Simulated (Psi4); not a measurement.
# SnH2ClO2 (SMILES [OH][Sn]([OH])[Cl]): UBP86/def2-TZVP (density fitting, core potential, sweep point 8)

What is the vertical ionisation energy of SnH2ClO2 at UBP86/def2-TZVP (density fitting, core potential, sweep point 8)? 

Program for the calculation: Psi4 1.11.

4 further runs of the same task are left out: 4 set aside as unsound or not needed. Runs told in other sessions of the task aren't counted.

## 1. The structure to begin with

The species is SnH2ClO2 (6 atoms), meant as a doublet with charge 0. SMILES: `[OH][Sn]([OH])[Cl]`. Geometry: relaxed at PBE0-D4/def2-TZVP. This is one conformer, not always the lowest.

Bond lengths: O1–Sn2 1.969 Å, Sn2–O3 1.960 Å, Sn2–Cl4 2.349 Å, O1–H5 0.962 Å, O3–H6 0.964 Å. Angles: O1–Sn2–O3 101.9°, O1–Sn2–Cl4 109.1°, O3–Sn2–Cl4 108.0°, Sn2–O1–H5 114.3°, Sn2–O3–H6 110.7°.

## 2. A single-point energy at UBP86/def2-TZVP (density fitting, core potential, sweep point 8)

clh2o2sn.dat

```
memory 1600 mb

molecule {
  0 2
  O     -0.447400     1.400500    -0.158300
  Sn     0.371800    -0.318200    -0.659700
  O      1.256500    -0.847900     1.007700
  Cl    -1.328200    -1.877100    -1.106600
  H     -1.182700     1.666400    -0.718500
  H      1.372100    -0.087800     1.589200
  symmetry c1
}

set basis def2-TZVP
set reference uks
set puream true
set scf_type df
set dft_radial_points 250
set dft_spherical_points 1202
set maxiter 100

E = energy('bp86')
```

The run is started by

```sh
psi4 -n 1 clh2o2sn.dat clh2o2sn.out
```

clh2o2sn.out:

```text
[...]
    !!!  WARNING: ECP capability is in beta. Please check occupations closely.  !!!
[...]
  Running in c1 symmetry.
[...]
  Nuclear repulsion =  256.603148415413614
[...]
  Multiplicity = 2
[...]
  Nalpha       = 29
  Nbeta        = 28
[...]
    Number of basis functions: 161
[...]
 WARNING: Atomic UHF is not converging! Try casting from a smaller basis or call Rob at CCMST.
   -------------------------
[...]
   @DF-UKS iter   1:  -825.63074986326706   -7.12671e-01   8.92481e-03 DIIS/ADIIS
[...]
   @DF-UKS iter  12:  -826.46831341076597   -1.16171e-08   2.81027e-07 DIIS
[...]
   @S^2 Observed:                7.518588343E-01
[...]
    Orbital Energies [Eh]
    ---------------------
    Alpha Occupied:
       1A   -100.710345     2A    -18.787704     3A    -18.785956
       4A     -9.175524     5A     -6.996651     6A     -6.989496
       7A     -6.989219     8A     -4.931789     9A     -3.313834
      10A     -3.311173    11A     -3.309928    12A     -0.997981
      13A     -0.989279    14A     -0.977576    15A     -0.974490
      16A     -0.973760    17A     -0.908303    18A     -0.885781
      19A     -0.739337    20A     -0.499547    21A     -0.446152
      22A     -0.392936    23A     -0.333924    24A     -0.324192
      25A     -0.313270    26A     -0.292236    27A     -0.286201
      28A     -0.281197    29A     -0.223959
    Alpha Virtual:
[...]
  @DF-UKS Final Energy:  -826.46831341076597
   => Energetics <=
    Nuclear Repulsion Energy =            256.6031484154136137
    One-Electron Energy =               -1732.5578925981494649
    Two-Electron Energy =                 713.9584853565838785
    DFT Exchange-Correlation Energy =     -64.4720545846140283
    Empirical Dispersion Energy =           0.0000000000000000
    VV10 Nonlocal Energy =                  0.0000000000000000
    Total Energy =                       -826.4683134107659725
  UHF NO Occupations:
  HONO-2 :   27  A 1.9998691
  HONO-1 :   28  A 1.9994498
[...]
 Multipole Moments:
 ------------------------------------------------------------------------------------
     Multipole            Electronic (a.u.)      Nuclear  (a.u.)        Total (a.u.)
 ------------------------------------------------------------------------------------
 L = 1.  Multiply by 2.5417464519 to convert [e a0] to [Debye]
 Dipole X            :         21.2865072          -21.0470458            0.2394614
 Dipole Y            :          9.7408948           -8.9500208            0.7908740
 Dipole Z            :        -10.8464296           10.4396359           -0.4067936
 Magnitude           :                                                    0.9210345
[...]
```

It took 2.9 min on 1 thread of Intel Xeon Platinum 8259CL at 2.50GHz (Skylake/Cascade Lake), shared host; peak memory 1.4 GiB.

## 3. The singlet cation at the same level

input.inp

```
memory 1600 mb

molecule m {
  1 1
  O     -0.447400     1.400500    -0.158300
  Sn     0.371800    -0.318200    -0.659700
  O      1.256500    -0.847900     1.007700
  Cl    -1.328200    -1.877100    -1.106600
  H     -1.182700     1.666400    -0.718500
  H      1.372100    -0.087800     1.589200
  symmetry c1
}

set {
  basis                def2-TZVP
  puream               true
  scf_type             df
  dft_radial_points    250
  dft_spherical_points 1202
}

result, w = energy("bp86", return_wfn=True)
```

The run is started by

```sh
psi4 input.inp input.out -n 1
```

input.out:

```text
[...]
    !!!  WARNING: ECP capability is in beta. Please check occupations closely.  !!!
[...]
  Running in c1 symmetry.
[...]
  Nuclear repulsion =  256.603148415413614
[...]
  Multiplicity = 1
[...]
  Nalpha       = 28
  Nbeta        = 28
[...]
    Number of basis functions: 161
[...]
 WARNING: Atomic UHF is not converging! Try casting from a smaller basis or call Rob at CCMST.
   -------------------------
[...]
   @DF-RKS iter   1:  -825.27775238226241   -3.59673e-01   8.70545e-03 DIIS/ADIIS
[...]
   @DF-RKS iter  12:  -826.13441947307149   -6.99257e-08   2.80917e-07 DIIS
[...]
    Orbital Energies [Eh]
    ---------------------
    Doubly Occupied:
       1A   -100.947616     2A    -19.024304     3A    -19.023711
       4A     -9.409986     5A     -7.233605     6A     -7.223035
       7A     -7.222332     8A     -5.192090     9A     -3.576049
      10A     -3.570116    11A     -3.568817    12A     -1.250275
      13A     -1.243824    14A     -1.236482    15A     -1.231853
      16A     -1.231052    17A     -1.134429    18A     -1.113148
      19A     -0.959803    20A     -0.725297    21A     -0.666168
      22A     -0.613776    23A     -0.553094    24A     -0.542790
      25A     -0.530384    26A     -0.506543    27A     -0.500592
      28A     -0.498354
[...]
  @DF-RKS Final Energy:  -826.13441947307149
   => Energetics <=
    Nuclear Repulsion Energy =            256.6031484154136137
    One-Electron Energy =               -1719.0089597323585622
    Two-Electron Energy =                 700.3986874169851262
    DFT Exchange-Correlation Energy =     -64.1272955731117378
    Empirical Dispersion Energy =           0.0000000000000000
    VV10 Nonlocal Energy =                  0.0000000000000000
    Total Energy =                       -826.1344194730714889
[...]
 Multipole Moments:
 ------------------------------------------------------------------------------------
     Multipole            Electronic (a.u.)      Nuclear  (a.u.)        Total (a.u.)
 ------------------------------------------------------------------------------------
 L = 1.  Multiply by 2.5417464519 to convert [e a0] to [Debye]
 Dipole X            :         21.2811013          -21.0470458            0.2340555
 Dipole Y            :          9.7475953           -8.9500208            0.7975745
 Dipole Z            :        -10.9247130           10.4396359           -0.4850771
 Magnitude           :                                                    0.9623964
[...]
```

Run time: 2 min. Hardware: 1 thread of Intel Xeon Platinum 8259CL at 2.50GHz (Skylake/Cascade Lake), shared host; peak memory 1.4 GiB.

## 4. What came out

At UBP86/def2-TZVP (density fitting, core potential, sweep point 8):

| quantity | value |
| --- | --- |
| doublet SnH2ClO2: total energy | -826.46831 Eh |
| doublet SnH2ClO2: dipole moment | 2.34 D |
| doublet SnH2ClO2: HOMO energy (highest over α and β) | -6.09 eV |
| doublet SnH2ClO2: LUMO energy (lowest over α and β) | -5.28 eV |
| doublet SnH2ClO2: ⟨S²⟩ | 0.752 |
| singlet cation: total energy | -826.13442 Eh |
| singlet cation: HOMO energy | -13.56 eV |
| singlet cation: LUMO energy | -12.07 eV |
| singlet cation: HOMO–LUMO gap | 1.50 eV |
| vertical ionisation energy (to the singlet cation) | 9.086 eV |

**Reading.** The vertical ionisation energy comes to 9.09 eV (210 kcal/mol). Only the singlet of the ionised species was computed; a triplet could lie lower.
